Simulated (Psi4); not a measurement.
# C2F5 (pentafluoroethyl): UBLYP/cc-pVDZ

Aim: the vertical ionisation energy of C2F5 (pentafluoroethyl) at UBLYP/cc-pVDZ, from 2 runs. 

The results are computed with Psi4 1.11.

**1. Starting point**

C2F5: 7 atoms, total charge 0, spin state doublet. As SMILES, `F[C](F)C(F)(F)F`. The shape is that of a PBE0-D4/def2-TZVP optimisation.

Bond lengths: F1–C2 1.312 Å, C2–F3 1.312 Å, C2–C4 1.514 Å, C4–F5 1.327 Å, C4–F6 1.327 Å, C4–F7 1.338 Å. Angles: F1–C2–F3 112.2°, F1–C2–C4 114.4°, F3–C2–C4 114.4°, C2–C4–F5 109.8°, C2–C4–F6 109.7°, C2–C4–F7 111.6°, F5–C4–F6 109.4°, F5–C4–F7 108.1°, F6–C4–F7 108.1°.

**2. Energy and forces at UBLYP/cc-pVDZ**

Contents of c2f5.xyz:

```xyz
7
C2F5
F      1.561030    -0.846020     0.512950
C      0.322010    -0.468420     0.723150
F     -0.464130    -1.481230     1.002660
C     -0.228340     0.480800    -0.320510
F      0.577960     1.527090    -0.444820
F     -1.434800     0.896110     0.043240
F     -0.333720    -0.108340    -1.516660
```

Contents of run.py:

```python
import psi4

psi4.set_memory(2200000000)
psi4.set_num_threads(1)
psi4.set_output_file('psi4.out', False)

with open('c2f5.xyz') as f:
    atoms = ''.join(f.readlines()[2:])
molecule = psi4.geometry('0 2\n' + atoms + 'symmetry c1\nno_reorient\nno_com')

psi4.set_options({
    'reference': 'uks',
    'puream': True,
    'e_convergence': 1e-09,
    'd_convergence': 1e-08,
    'scf_type': 'pk',
    'dft_radial_points': 99,
    'dft_spherical_points': 590,
    'maxiter': 100,
})

energy_value = psi4.gradient("blyp/cc-pVDZ")
print('gradient / Eh bohr^-1')
print(energy_value.np.round(6))
```

On the command line:

```console
$ python run.py
```

psi4.out (excerpt; [...] marks lines left out):

```text
[...]
  Running in c1 symmetry.
[...]
  Nuclear repulsion =  346.112002362467138
[...]
  Multiplicity = 2
[...]
  Nalpha       = 29
  Nbeta        = 28
[...]
    Number of basis functions: 98
[...]
   @UKS iter   1:  -575.23057066935633    2.55191e-02   5.17437e-03 ADIIS/DIIS
[...]
   @UKS iter  12:  -575.31334764046721   -1.40972e-11   9.19020e-09 DIIS
[...]
   @S^2 Observed:                7.515699077E-01
[...]
    Orbital Energies [Eh]
    ---------------------
    Alpha Occupied:
       1A    -24.362726     2A    -24.362712     3A    -24.346737
       4A    -24.346709     5A    -24.344216     6A    -10.175922
       7A    -10.098790     8A     -1.224973     9A     -1.199895
      10A     -1.148162    11A     -1.132228    12A     -1.129925
      13A     -0.704039    14A     -0.607496    15A     -0.555475
      16A     -0.548593    17A     -0.540998    18A     -0.517353
      19A     -0.477340    20A     -0.425082    21A     -0.409255
      22A     -0.406194    23A     -0.400527    24A     -0.384668
      25A     -0.370370    26A     -0.363698    27A     -0.348116
      28A     -0.342106    29A     -0.193344
    Alpha Virtual:
[...]
  @UKS Final Energy:  -575.31334764046721
   => Energetics <=
    Nuclear Repulsion Energy =            346.1120023624671376
    One-Electron Energy =               -1486.8924328984296608
    Two-Electron Energy =                 628.6376859203783170
    DFT Exchange-Correlation Energy =     -63.1706030248829578
    Empirical Dispersion Energy =           0.0000000000000000
    VV10 Nonlocal Energy =                  0.0000000000000000
    Total Energy =                       -575.3133476404672138
[...]
 Multipole Moments:
 ------------------------------------------------------------------------------------
     Multipole            Electronic (a.u.)      Nuclear  (a.u.)        Total (a.u.)
 ------------------------------------------------------------------------------------
 L = 1.  Multiply by 2.5417464519 to convert [e a0] to [Debye]
 Dipole X            :          0.5843010           -0.5308619            0.0534392
 Dipole Y            :         -0.0119110           -0.0703545           -0.0822655
 Dipole Z            :          2.3958969           -2.2824679            0.1134290
 Magnitude           :                                                    0.1499650
[...]
  -Total Gradient:
     Atom            X                  Y                   Z
    ------   -----------------  -----------------  -----------------
       1       -0.030910833059     0.008910162752     0.004081121129
       2        0.006803801085    -0.025111015839    -0.004372918012
       3        0.019399581455     0.024702555756    -0.008098469320
       4       -0.007453176747     0.012267942695    -0.014921738582
       5       -0.018996505648    -0.024510533757     0.003058793314
       6        0.028412215545    -0.009669204808    -0.008418705182
       7        0.002747581159     0.013372684506     0.028637763628
[...]
```

On the terminal:

```text
gradient / Eh bohr^-1
[[-0.030911  0.00891   0.004081]
 [ 0.006804 -0.025111 -0.004373]
 [ 0.0194    0.024703 -0.008098]
 [-0.007453  0.012268 -0.014922]
 [-0.018997 -0.024511  0.003059]
 [ 0.028412 -0.009669 -0.008419]
 [ 0.002748  0.013373  0.028638]]
```

Run time: 28 s. Hardware: 1 thread of Intel Xeon 6975P-C (Granite Rapids), shared host; peak memory 1.3 GiB.

**3. The singlet cation**

Contents of c2f5.in:

```
memory 2.2 GB

molecule system {
  1 1
  F
  C 1 r2
  F 2 r3 1 a3
  C 2 r4 3 a4 1 d4
  F 4 r5 2 a5 3 d5
  F 4 r6 5 a6 2 d6
  F 4 r7 5 a7 6 d7

  r2 = 1.312226
  r3 = 1.312222
  a3 = 112.19077
  r4 = 1.514308
  a4 = 114.38599
  d4 = 132.43862
  r5 = 1.326761
  a5 = 109.75704
  d5 = 174.43932
  r6 = 1.326779
  a6 = 109.3566
  d6 = 120.43374
  r7 = 1.337522
  a7 = 108.14647
  d7 = 117.54788
  units angstrom
  symmetry c1
  no_reorient
  no_com
}

set {
  basis cc-pVDZ
  puream true
  e_convergence 1e-09
  d_convergence 1e-08
  scf_type pk
  dft_radial_points 99
  dft_spherical_points 590
}

E, wfn = gradient('blyp', return_wfn=True)
oeprop(wfn, 'QUADRUPOLE', 'MULLIKEN_CHARGES', 'WIBERG_LOWDIN_INDICES')
print_variables()
```

On the command line:

```console
$ psi4 -i c2f5.in -o c2f5.out -n 1
```

c2f5.out (excerpt; [...] marks lines left out):

```text
[...]
  Running in c1 symmetry.
[...]
  Nuclear repulsion =  346.112020387941186
[...]
  Multiplicity = 1
[...]
  Nalpha       = 28
  Nbeta        = 28
[...]
    Number of basis functions: 98
[...]
   @RKS iter   1:  -574.87684682952954    3.79243e-01   5.02976e-03 DIIS/ADIIS
[...]
   @RKS iter  13:  -574.95972763128361   -3.21734e-11   6.70473e-09 DIIS
[...]
  @RKS Final Energy:  -574.95972763128361
   => Energetics <=
    Nuclear Repulsion Energy =            346.1120203879411861
    One-Electron Energy =               -1470.9422927051737133
    Two-Electron Energy =                 612.5221432073424239
    DFT Exchange-Correlation Energy =     -62.6515985213934457
    Empirical Dispersion Energy =           0.0000000000000000
    VV10 Nonlocal Energy =                  0.0000000000000000
    Total Energy =                       -574.9597276312836129
[...]
  -Total Gradient:
     Atom            X                  Y                   Z
    ------   -----------------  -----------------  -----------------
       1       -0.028118084409    -0.007467674272    -0.035762207180
       2        0.057297308362     0.092622341300     0.062260226418
       3       -0.028128496284    -0.035916887544     0.006599315474
       4        0.021222385952    -0.072625743942    -0.048825181970
       5       -0.008749735447    -0.006889868148     0.012786460953
       6       -0.008758407189     0.009210175139    -0.011223815492
       7       -0.004801913317     0.021037518963     0.014145856525
[...]
 Multipole Moments:
 ------------------------------------------------------------------------------------
     Multipole            Electronic (a.u.)      Nuclear  (a.u.)        Total (a.u.)
 ------------------------------------------------------------------------------------
 L = 1.  Multiply by 2.5417464519 to convert [e a0] to [Debye]
 Dipole X            :          0.6892561            0.2743546            0.9636106
 Dipole Y            :         -0.7439650           -0.0199863           -0.7639512
 Dipole Z            :         -0.5003538           -0.0135730           -0.5139268
 Magnitude           :                                                    1.3327744
 L = 2.  Multiply by 1.3450342976 to convert [e a0^2] to [Debye ang]
 Quadrupole XX       :       -145.6645037          124.7170678          -20.9474358
 Quadrupole XY       :         71.6412449          -73.1419700           -1.5007250
[...]
```

Wall time 27 s (1 thread of Intel Xeon 6975P-C (Granite Rapids), shared host); peak memory 1.3 GiB.

**4. What came out**

At UBLYP/cc-pVDZ:

| quantity | value |
| --- | --- |
| doublet C2F5: total energy | -575.31335 Eh |
| doublet C2F5: dipole moment | 0.38 D |
| doublet C2F5: HOMO energy (highest over α and β) | -5.26 eV |
| doublet C2F5: LUMO energy (lowest over α and β) | -3.34 eV |
| doublet C2F5: ⟨S²⟩ | 0.752 |
| doublet C2F5: largest force on an atom | 1.668 eV/Å |
| singlet cation: total energy | -574.95973 Eh |
| singlet cation: HOMO energy | -15.77 eV |
| singlet cation: LUMO energy | -13.78 eV |
| singlet cation: HOMO–LUMO gap | 1.99 eV |
| singlet cation: largest force on an atom | 6.451 eV/Å |
| vertical ionisation energy (to the singlet cation) | 9.622 eV |

What this shows: Removing an electron at fixed nuclei costs 9.62 eV (928 kJ/mol). The largest force (doublet C2F5) is 1.67 eV/Å: the shape isn't a stationary point for this species at this level. Only the singlet of the ionised species was computed; a triplet could lie lower. Mulliken charges (singlet cation) run from -0.03 on F6 to +0.43 on C2.
